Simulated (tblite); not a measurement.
**C3H4AlF (SMILES FC[C]1=[CH][AlH]1): levels of theory compared**

We compute a comparison of 5 runs (GFN2-xTB, GFN1-xTB, IPEA1-xTB) of C3H4AlF. Input form: a Python script.

Program for the calculation: tblite 0.8.0.

## Step 1: Starting point

C3H4AlF has 9 atoms, charge 0, and is taken as a singlet. SMILES: `FC[C]1=[CH][AlH]1`. The shape comes from GFN2-xTB, which is rough for such elements, and wasn't checked as a minimum. This is one conformer, not always the lowest.

Bond lengths: F1–C2 1.383 Å, C2–C3 1.495 Å, C3–C4 1.398 Å, C3–Al5 1.933 Å, C4–Al5 1.923 Å, C2–H6 1.098 Å, C2–H7 1.098 Å, C4–H8 1.091 Å, Al5–H9 1.555 Å. Some angles: F1–C2–C3 111.5°, C2–C3–C4 125.0°, C2–C3–Al5 166.6°, C4–C3–Al5 68.4°, C3–C4–Al5 69.1°, C3–Al5–C4 42.5°, F1–C2–H6 106.1°, F1–C2–H7 106.4°, C3–C2–H6 110.9°, C3–C2–H7 112.1°.

## Step 2: A calculation of the kind “dissociation” at GFN2-xTB (ALPB ch2cl2) (run 1)

Contents of start.xyz:

```xyz
9

F      1.088720     1.199620    -1.711160
C      0.995050     0.040820    -0.962800
C     -0.083880     0.140910     0.067220
C     -0.649240    -0.943890     0.744470
Al    -1.432690     0.712620     1.327860
H      1.976720    -0.096430    -0.490500
H      0.810650    -0.773610    -1.675560
H     -0.363790    -1.985600     0.593870
H     -2.341540     1.705560     2.106600
```

Contents of xtb_job.py:

```python
# GFN2-xTB bond snapping energies
import json
import numpy as np
from tblite.interface import Calculator
from tblite.interface import symbols_to_numbers

symbols = list(map(str, np.loadtxt("start.xyz", skiprows=2, usecols=0, dtype=str, ndmin=1)))
numbers = np.array(symbols_to_numbers(symbols))
positions = np.loadtxt("start.xyz", skiprows=2, usecols=(1, 2, 3), ndmin=2) / 0.52917721

def run(atoms, charge, uhf):
    calculator = Calculator("GFN2-xTB", numbers[atoms], positions[atoms], charge=charge, uhf=uhf)
    calculator.set("verbosity", 0)
    calculator.add("spin-polarization", 1.0)
    calculator.add("alpb-solvation", "ch2cl2")
    return calculator.singlepoint()

res = run(list(range(len(numbers))), 0, 0)
a, b = [1, 2, 3, 4, 5, 6, 7, 8], [0]  # atoms on either side of the bond
channels = [[0, 1, 0, 1], [1, 0, -1, 0], [-1, 0, 1, 0]]  # charge and unpaired electrons of a, then of b
print(f"whole molecule: E = {res.get('energy'):.8f} Eh")
print("fragment a:", " ".join(symbols[i] for i in a), "  fragment b:", " ".join(symbols[i] for i in b))
de = []
for qa, na, qb, nb in channels:
    ea, eb = run(a, qa, na).get("energy"), run(b, qb, nb).get("energy")
    de.append(float(ea + eb - res.get("energy")))
    print(f"a({qa:+d}, {na}) + b({qb:+d}, {nb}): E(a) = {ea:.6f}, E(b) = {eb:.6f} Eh, snapping energy {de[-1] * 27.211386:.3f} eV")
out = {k: np.asarray(res.get(k)).tolist() for k in ("energy", "gradient", "charges", "dipole", "orbital-energies", "orbital-occupations")}
out.update(symbols=symbols, positions=(positions * 0.529177210903).tolist(), snap=de)
json.dump(out, open("results.json", "w"))
```

Started as:

```sh
$ python xtb_job.py
```

Output:

```text
whole molecule: E = -14.13496331 Eh
fragment a: C C C Al H H H H   fragment b: F
a(+0, 1) + b(+0, 1): E(a) = -9.318581, E(b) = -4.630676 Eh, snapping energy 5.053 eV
a(+1, 0) + b(-1, 0): E(a) = -8.945166, E(b) = -5.040698 Eh, snapping energy 4.057 eV
a(-1, 0) + b(+1, 0): E(a) = -9.579873, E(b) = -3.839433 Eh, snapping energy 19.474 eV
```

Wall time 1.6 s (1 thread of Intel Xeon at 2.50GHz (Skylake/Cascade Lake), shared host); peak memory 0.069 GiB.

## Step 3: A calculation of the kind “dissociation” at GFN2-xTB (ddCOSMO ε = 80.2) (run 2)

start.xyz is that of step 2.

Contents of script.py:

```python
import json
import numpy as np
from tblite.interface import Calculator
from tblite.interface import symbols_to_numbers

symbols = list(map(str, np.loadtxt("start.xyz", skiprows=2, usecols=0, dtype=str, ndmin=1)))
numbers = np.array(symbols_to_numbers(symbols))
positions = np.loadtxt("start.xyz", skiprows=2, usecols=(1, 2, 3), ndmin=2) / 0.5291772

def run(atoms, charge, uhf):
    xtb = Calculator("GFN2-xTB", numbers[atoms], positions[atoms], charge=charge, uhf=uhf)
    xtb.set("verbosity", 0)
    xtb.add("spin-polarization", 1.0)
    xtb.add("ddX-solvation", 80.2, "cosmo")
    return xtb.singlepoint()

result = run(list(range(len(numbers))), 0, 0)
a, b = [0, 1, 2, 3, 4, 5, 6, 8], [7]  # atoms on either side of the bond
channels = [[0, 1, 0, 1], [1, 0, -1, 0]]  # charge and unpaired electrons of a, then of b
print(f"whole molecule: E = {result.get('energy'):.8f} Eh")
print("fragment a:", " ".join(symbols[i] for i in a), "  fragment b:", " ".join(symbols[i] for i in b))
de = []
for qa, na, qb, nb in channels:
    ea, eb = run(a, qa, na).get("energy"), run(b, qb, nb).get("energy")
    de.append(float(ea + eb - result.get("energy")))
    print(f"a({qa:+d}, {na}) + b({qb:+d}, {nb}): E(a) = {ea:.6f}, E(b) = {eb:.6f} Eh, snapping energy {de[-1] * 27.211386:.3f} eV")
out = {k: np.asarray(result.get(k)).tolist() for k in ("energy", "gradient", "charges", "dipole", "orbital-energies", "orbital-occupations")}
out.update(symbols=symbols, positions=(positions * 0.529177210903).tolist(), snap=de)
json.dump(out, open("results.json", "w"))
```

Started as:

```sh
$ python script.py
```

Output:

```text
whole molecule: E = -14.13185895 Eh
fragment a: F C C C Al H H H   fragment b: H
a(+0, 1) + b(+0, 1): E(a) = -13.568153, E(b) = -0.429295 Eh, snapping energy 3.658 eV
a(+1, 0) + b(-1, 0): E(a) = -13.219913, E(b) = -0.810493 Eh, snapping energy 2.761 eV
```

Run time: 2.3 s. Hardware: 1 thread of Intel Xeon at 2.50GHz (Skylake/Cascade Lake), shared host; peak memory 0.069 GiB.

Runs 3 to 4 aren't shown in full; the table further down has their settings and results.

## Step 4: A calculation of the kind “dissociation” at IPEA1-xTB (run 5)

Contents of molecule.xyz:

```xyz
9

F      1.088720     1.199620    -1.711160
C      0.995050     0.040820    -0.962800
C     -0.083880     0.140910     0.067220
C     -0.649240    -0.943890     0.744470
Al    -1.432690     0.712620     1.327860
H      1.976720    -0.096430    -0.490500
H      0.810650    -0.773610    -1.675560
H     -0.363790    -1.985600     0.593870
H     -2.341540     1.705560     2.106600
```

Contents of xtb_job.py:

```python
"""IPEA1-xTB bond snapping energies"""
import json
import numpy as np
from tblite.interface import Calculator
from tblite.interface import symbols_to_numbers

symbols = list(map(str, np.loadtxt("molecule.xyz", skiprows=2, usecols=0, dtype=str, ndmin=1)))
numbers = np.array(symbols_to_numbers(symbols))
positions = np.loadtxt("molecule.xyz", skiprows=2, usecols=(1, 2, 3), ndmin=2) / 0.529177210903

def run(atoms, charge, uhf):
    calc = Calculator("IPEA1-xTB", numbers[atoms], positions[atoms], charge=charge, uhf=uhf)
    calc.set("verbosity", 0)
    calc.add("spin-polarization", 1.0)
    return calc.singlepoint()

result = run(list(range(len(numbers))), 0, 0)
a, b = [0, 1, 2, 3, 4, 5, 6, 7], [8]  # atoms on either side of the bond
channels = [[0, 1, 0, 1], [1, 0, -1, 0]]  # charge and unpaired electrons of a, then of b
print(f"whole molecule: E = {result.get('energy'):.8f} Eh")
print("fragment a:", " ".join(symbols[i] for i in a), "  fragment b:", " ".join(symbols[i] for i in b))
de = []
for qa, na, qb, nb in channels:
    ea, eb = run(a, qa, na).get("energy"), run(b, qb, nb).get("energy")
    de.append(float(ea + eb - result.get("energy")))
    print(f"a({qa:+d}, {na}) + b({qb:+d}, {nb}): E(a) = {ea:.6f}, E(b) = {eb:.6f} Eh, snapping energy {de[-1] * 627.5095:.3f} kcal/mol")
out = {k: np.asarray(result.get(k)).tolist() for k in ("energy", "gradient", "charges", "dipole", "orbital-energies", "orbital-occupations")}
out.update(symbols=symbols, positions=(positions * 0.529177210903).tolist(), snap=de)
json.dump(out, open("results.json", "w"))
```

Started as:

```sh
$ python xtb_job.py
```

Output:

```text
whole molecule: E = -16.00930289 Eh
fragment a: F C C C Al H H H   fragment b: H
a(+0, 1) + b(+0, 1): E(a) = -15.418313, E(b) = -0.422487 Eh, snapping energy 105.737 kcal/mol
a(+1, 0) + b(-1, 0): E(a) = -14.946681, E(b) = -0.620929 Eh, snapping energy 277.166 kcal/mol
```

Run time: 0.76 s. Hardware: 1 thread of Intel Xeon at 2.50GHz (Skylake/Cascade Lake), shared host; peak memory 0.069 GiB.

## Step 5: The series

| run | level | dielectric constant | spin polarization | energy (Eh) | dipole moment (D) | HOMO energy (eV) | LUMO energy (eV) | wall time |
| --- | --- | --- | --- | --- | --- | --- | --- | --- |
| 1 | GFN2-xTB (ALPB ch2cl2) | – | 1 | -14.134963 | 3.22 | -9.54 | -7.66 | 1.6 s |
| 2 | GFN2-xTB (ddCOSMO ε = 80.2) | 80.2 | 1 | -14.131859 | 3.55 | -9.38 | -7.39 | 2.3 s |
| 3 | GFN2-xTB (ddCPCM ε = 24.5) | 24.5 | – | -14.131674 | 3.53 | -9.38 | -7.40 | 1.9 s |
| 4 | GFN1-xTB (ALPB acetonitrile) | – | 1 | -14.786534 | 3.63 | -10.17 | -7.45 | 0.63 s |
| 5 | IPEA1-xTB | – | 1 | -16.009303 | 3.46 | -10.06 | -6.93 | 0.76 s |

## Step 6: What came out

| quantity | value |
| --- | --- |
| run 5: total energy | -16.00930 Eh |
| run 5: dipole moment | 3.46 D |
| run 5: HOMO energy | -10.06 eV |
| run 5: LUMO energy | -6.93 eV |
| run 5: HOMO–LUMO gap | 3.13 eV |
| run 5: largest force on an atom | 1.223 eV/Å |

The dipole moment (its size) runs from 3.22 D (GFN2-xTB) to 3.63 D (GFN1-xTB). The HOMO–LUMO gap runs from 1.88 eV (GFN2-xTB) to 3.13 eV (IPEA1-xTB). The two ends differ in method and solvent. Force-field and semi-empirical energies have zeros of their own, so their totals don't compare. All runs together took 7.1 s, the longest 2.3 s.
